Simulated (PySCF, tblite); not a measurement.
**C₄H₇BrO₂Si₂: geometry, infrared bands and NMR shifts**

What infrared bands and NMR shifts should C₄H₇BrO₂Si₂ (`[SiH3]Oc1ccc([SiH2]Br)o1`) show?

The runs use tblite 0.8.0 and PySCF 2.14.0, with density-fitted response routines of our own; the level of theory stands in each step. All values are computed, except where a source is named. Atoms are numbered from 0 throughout.

### Step 1. Starting geometry

16 atoms, charge 0, multiplicity 1; geometry from: force field or distance geometry start.

Bonds of the start (Å): Si0–O1 1.66, O1–C2 1.31, C2–C3 1.40, C3–C4 1.42, C4–C5 1.39, C5–Si6 1.86, Si6–Br7 2.21, C5–O8 1.39, O8–C2 1.36, Si0–H9 1.49, Si0–H10 1.49, Si0–H11 1.48, C3–H12 1.07, C4–H13 1.08, Si6–H14 1.48, Si6–H15 1.50.

### Step 2. Geometry optimisation with GFN2-xTB

Job settings and geometry (Å):

```
{"job": {"kind": "relax", "xc": "GFN2-xTB", "basis": "xTB"}, "charge": 0, "multiplicity": 1}
Si     3.374800    -0.010600     0.142400
O      1.892000    -0.757800     0.238200
C      0.770100    -0.141800    -0.027600
C      0.353600     1.123300    -0.442900
C     -1.059200     1.064300    -0.529900
C     -1.463300    -0.221300    -0.195900
Si    -3.100300    -1.089100    -0.076400
Br    -4.582700     0.061200    -1.253100
O     -0.321900    -0.946100     0.116700
H      3.404400     1.160700     1.063300
H      3.595500     0.472600    -1.244500
H      4.447000    -0.954200     0.516600
H      0.979100     1.972200    -0.624000
H     -1.710000     1.874900    -0.834100
H     -3.022300    -2.461400    -0.621900
H     -3.564300    -1.138200     1.352200
```

The run is started by

```
OMP_NUM_THREADS=1 python probes_run.py task.json out
```

This one command runs all jobs of the session in turn.

**Question.** This job is followed by: GFN2-xTB harmonic vibrations, gas phase; GIAO PBE0/pcSseg-1 NMR shielding, non-relativistic, gas phase. What will the session give for the following? strongest single infrared mode (GFN2-xTB); zero-point energy (GFN2-xTB); 13C shifts against TMS (PBE0/pcSseg-1); 1H shifts against TMS (PBE0/pcSseg-1, means over atoms taken as alike); 29Si shifts against TMS (PBE0/pcSseg-1); 17O shifts against H2O (PBE0/pcSseg-1); 79Br shifts against HBr (PBE0/pcSseg-1).

**Answer**, as computed:

| quantity | value |
| --- | --- |
| strongest single infrared mode (GFN2-xTB) | 715 cm⁻¹, 747 km/mol |
| zero-point energy (GFN2-xTB) | 59.7 kcal/mol |
| 13C shifts against TMS (PBE0/pcSseg-1) | 170.8, 140.8, 134.7, 88.8 ppm |
| 1H shifts against TMS (PBE0/pcSseg-1, means over atoms taken as alike) | 7.40, 5.73, 5.49, 5.11 ppm |
| 29Si shifts against TMS (PBE0/pcSseg-1) | -35.2, -36.3 ppm |
| 17O shifts against H2O (PBE0/pcSseg-1) | 299.7, 96.4 ppm |
| 79Br shifts against HBr (PBE0/pcSseg-1) | -223 ppm |

The optimisation took 90 steps and gained 0.277 eV; among the close pairs (by a distance rule), Si6–H15 changed most, from 1.503 to 1.457 Å. All 42 modes are real, so the xTB geometry is a minimum. The strongest single mode, at 715 cm⁻¹, moves mainly H14 and H15. Unscaled tight-binding wavenumbers are off by several per cent, some by more. Its intensities can rank the bands wrongly. At PBE0/pcSseg-1: The largest span, 320 ppm, is at O8, where the paramagnetic term is -364 ppm. NICS(1)zz of -22 ppm above the planar ring from C2 marks a diatropic (aromatic) ring current. Spin-orbit coupling is left out, which matters for shieldings and couplings at and beside the heavy atoms.

Wall time with 16 atoms in the input: PBE0/pcSseg-1 NMR shielding in PySCF, 56 s, on one thread of Arm Neoverse V1. The hosts were shared with other jobs, which can slow a run.
